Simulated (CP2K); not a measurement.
# CH2FGeN (SMILES [F][GeH]1[CH]=[N]1): MNDO

Aim: the vertical ionisation energy of CH2FGeN at MNDO, from 2 runs. 

Program for the calculation: CP2K 2026.2.

## (1) The system as given

CH2FGeN: 6 atoms, total charge 0, spin state singlet. As SMILES, `[F][GeH]1[CH]=[N]1`. The shape comes from a force field and isn't a relaxed structure.

Bond lengths: F1–Ge2 1.821 Å, Ge2–C3 1.790 Å, Ge2–N4 1.682 Å, C3–N4 1.360 Å, Ge2–H5 1.566 Å, C3–H6 1.094 Å. Angles: F1–Ge2–C3 115.7°, F1–Ge2–N4 109.1°, C3–Ge2–N4 46.0°, Ge2–C3–N4 62.8°, Ge2–N4–C3 71.2°, F1–Ge2–H5 119.5°, C3–Ge2–H5 124.5°, N4–Ge2–H5 107.5°, Ge2–C3–H6 143.6°, N4–C3–H6 153.4°.

## (2) Energy and gradient at MNDO

Input file calc.inp:

```
&GLOBAL
 PROJECT_NAME calc
 RUN_TYPE ENERGY_FORCE
 PRINT_LEVEL MEDIUM
&END
&FORCE_EVAL
 METHOD QUICKSTEP
 &DFT
  &QS
   METHOD MNDO
   EPS_DEFAULT 1.0E-10
   &SE
    &COULOMB
     CUTOFF [angstrom] 50
     RC_RANGE [angstrom] 0
    &END
    &EXCHANGE
     CUTOFF [angstrom] 50
     RC_RANGE [angstrom] 0
    &END
   &END
  &END
  # isolated system
  &POISSON
   PERIODIC NONE
   POISSON_SOLVER ANALYTIC
  &END
  # SCF settings
  &SCF
   SCF_GUESS ATOMIC
   EPS_SCF 1.0E-06
   MAX_SCF 50
   &OT
    MINIMIZER DIIS
    PRECONDITIONER FULL_ALL
   &END
   &OUTER_SCF
    EPS_SCF 1.0E-06
    MAX_SCF 10
   &END
  &END
  # extra output
  &PRINT
   &MOMENTS
    PERIODIC F
    REFERENCE COM
    MAX_MOMENT 1
   &END
   &MO_CUBES
    NLUMO 5
    NHOMO -1
    WRITE_CUBE F
   &END
   &HIRSHFELD OFF
   &END
  &END
 &END
 &SUBSYS
  &CELL
   ABC 10.8 10.5 11.3
   PERIODIC NONE
  &END
  &COORD
   F      1.718300    -1.241400     0.393200
   Ge     0.539200    -0.107400    -0.407500
   C     -0.785700     0.498400     0.633100
   N     -1.027600    -0.628700    -0.088000
   H      0.645100     0.152200    -1.948500
   H     -1.047200     1.262700     1.371400
  &END
  &TOPOLOGY
   &CENTER_COORDINATES
   &END
  &END
 &END
 &PRINT
  &FORCES ON
  &END
 &END
&END
```

Command:

```bash
$ OMP_NUM_THREADS=1 cp2k.psmp -i calc.inp > calc.out 2>&1
```

What it wrote:

```text
CP2K| version string:                                       CP2K version 2026.2
[...]
 GLOBAL| Method name                                                        CP2K
[...]
 GLOBAL| Run type                                                   ENERGY_FORCE
[...]
                             - Atoms:                                          6
[...]
                             - Spherical basis functions:                     18
[...]
 Number of electrons:                                                         22
[...]
     1 OT DIIS     0.15E+00    0.0     0.59017031       -29.0920646437 -2.91E+01
[...]
     9 OT DIIS     0.15E+00    0.0     0.00000084       -33.7976226225 -7.70E-10
  *** SCF run converged in     9 steps ***
  Core-core repulsion energy [eV]:                           1129.91329097556968
  Core Hamiltonian energy [eV]:                             -1541.10549049358224
  Two-electron integral energy [eV]:                        -1016.97576620350617
  Electronic energy [eV]:                                   -2049.59337359533538
  Total energy [eV]:                                         -919.68008261976581
  Atomic reference energy [eV]:                               921.34166622340672
  Heat of formation [kcal/mol]:                                38.31703120431004
[...]
 SE_DIPOLE| Moment [Debye]         -0.79711822      -3.70024396       0.49625936
 SE_DIPOLE| Derivative [a.u.]       0.00000000       0.00000000       0.00000000
 *** WARNING in qs_scf_post_se.F:140 :: Printing of MO cube files not ***
 *** implemented for Semi-Empirical method.                           ***
 ENERGY| Total FORCE_EVAL ( QS ) energy [hartree]            -33.797622622520720
 FORCES| Atomic forces [hartree/bohr]
 FORCES|   Atom     x               y               z               |f|
 FORCES|      1 -2.26645481E-02  2.48101331E-02 -2.01581475E-02   3.91864180E-02
 FORCES|      2  1.64316345E-01 -4.49408832E-04 -5.47536544E-02   1.73199382E-01
 FORCES|      3 -5.98989125E-03 -4.94207041E-02 -2.81963292E-02   5.72129161E-02
 FORCES|      4 -1.18496344E-01  5.14687576E-02  9.58850169E-02   1.60886149E-01
 FORCES|      5  7.49241331E-03 -2.35043137E-03  1.79947892E-02   1.96334720E-02
 FORCES|      6 -2.46579745E-02 -2.40583463E-02 -1.07716751E-02   3.60949957E-02
 FORCES| Sum    -4.30211422E-16  5.55111512E-17  4.99600361E-16
 FORCES| Total atomic force                                       6.61637269E-16
[...]
```

It took 0.56 s on 1 thread of Arm Neoverse V2, shared host.

## (3) The doublet cation

Input file molecule.inp:

```
&GLOBAL
 PROJECT molecule
 RUN_TYPE ENERGY_FORCE
 PRINT_LEVEL MEDIUM
&END
&FORCE_EVAL
 METHOD QUICKSTEP
 &DFT
  CHARGE 1
  MULTIPLICITY 2
  SPIN_POLARIZED T
  &QS
   METHOD MNDO
   EPS_DEFAULT 1.0E-10
   &SE
    &COULOMB
     CUTOFF [angstrom] 50
     RC_RANGE [angstrom] 0
    &END
    &EXCHANGE
     CUTOFF [angstrom] 50
     RC_RANGE [angstrom] 0
    &END
   &END
  &END
  &POISSON
   PERIODIC NONE
   POISSON_SOLVER ANALYTIC
  &END
  &SCF
   SCF_GUESS ATOMIC
   EPS_SCF 1.0E-06
   MAX_SCF 30
   &OT
    MINIMIZER DIIS
    PRECONDITIONER FULL_SINGLE_INVERSE
   &END
   &OUTER_SCF
    EPS_SCF 1.0E-06
    MAX_SCF 10
   &END
  &END
  &PRINT
   &MOMENTS
    PERIODIC F
    REFERENCE COM
    MAX_MOMENT 1
   &END
   &MO_CUBES
    NLUMO 5
    NHOMO -1
    WRITE_CUBE F
   &END
   &HIRSHFELD OFF
   &END
  &END
 &END
 # atoms, cell and kinds
 &SUBSYS
  # vacuum box
  &CELL
   ABC 10.8 10.5 11.3
   PERIODIC NONE
  &END
  &COORD
   F      1.718300    -1.241400     0.393200
   Ge     0.539200    -0.107400    -0.407500
   C     -0.785700     0.498400     0.633100
   N     -1.027600    -0.628700    -0.088000
   H      0.645100     0.152200    -1.948500
   H     -1.047200     1.262700     1.371400
  &END
  &TOPOLOGY
   &CENTER_COORDINATES
   &END
  &END
 &END
 &PRINT
  &FORCES ON
  &END
 &END
&END
```

Command:

```bash
$ OMP_NUM_THREADS=1 cp2k.psmp -i molecule.inp > molecule.out 2>&1
```

What it wrote:

```text
CP2K| version string:                                       CP2K version 2026.2
[...]
 GLOBAL| Method name                                                        CP2K
[...]
 GLOBAL| Run type                                                   ENERGY_FORCE
[...]
                             - Atoms:                                          6
[...]
                             - Spherical basis functions:                     18
[...]
 Number of electrons:                                                         11
[...]
     1 OT DIIS     0.80E-01    0.0     0.25286070       -29.0226177190 -2.90E+01
[...]
    18 OT DIIS     0.80E-01    0.0     0.00000088       -33.4589311412 -1.46E-10
  *** SCF run converged in    18 steps ***
  Core-core repulsion energy [eV]:                           1129.91329097556968
  Core Hamiltonian energy [eV]:                             -1503.20729806437612
  Two-electron integral energy [eV]:                        -1074.33962324931645
  Electronic energy [eV]:                                   -2040.37710968903434
  Total energy [eV]:                                         -910.46381871346466
  Atomic reference energy [eV]:                               921.34166622340672
  Heat of formation [kcal/mol]:                               250.84914268585118
[...]
 SE_DIPOLE| Moment [Debye]          1.90436072      -4.93566661       0.03109887
 SE_DIPOLE| Derivative [a.u.]       0.00000000       0.00000000       0.00000000
 *** WARNING in qs_scf_post_se.F:140 :: Printing of MO cube files not ***
 *** implemented for Semi-Empirical method.                           ***
 ENERGY| Total FORCE_EVAL ( QS ) energy [hartree]            -33.458931141237656
 FORCES| Atomic forces [hartree/bohr]
 FORCES|   Atom     x               y               z               |f|
 FORCES|      1 -3.80548168E-02  4.32231081E-02 -2.46849401E-02   6.26558251E-02
 FORCES|      2  2.29695363E-01 -4.27931863E-02 -8.76677157E-02   2.49553291E-01
 FORCES|      3 -6.32553147E-02 -7.53641148E-02 -1.95128768E-02   1.00308210E-01
 FORCES|      4 -1.16825548E-01  8.43540972E-02  1.19356422E-01   1.87109000E-01
 FORCES|      5  7.90790924E-03  4.44540783E-03  1.75328285E-02   1.97407384E-02
 FORCES|      6 -1.94675929E-02 -1.38653119E-02 -5.02371795E-03   2.44227720E-02
 FORCES| Sum    -6.66133815E-16  2.22044605E-16  3.88578059E-16
 FORCES| Total atomic force                                       8.02515404E-16
[...]
```

It took 1 s on 1 thread of Arm Neoverse V2, shared host.

## (4) What came out

Level: MNDO.

| quantity | value |
| --- | --- |
| singlet CH2FGeN: total energy | -33.79762 Eh |
| singlet CH2FGeN: dipole moment | 3.82 D |
| singlet CH2FGeN: heat of formation at this unrelaxed shape | 38.3 kcal/mol |
| singlet CH2FGeN: largest force on an atom | 8.906 eV/Å |
| doublet cation: total energy | -33.45893 Eh |
| doublet cation: heat of formation at this unrelaxed shape | 250.8 kcal/mol |
| doublet cation: largest force on an atom | 12.833 eV/Å |
| vertical ionisation energy (to the doublet cation) | 9.216 eV |

In words: Removing an electron at fixed nuclei costs 9.22 eV (889 kJ/mol). 
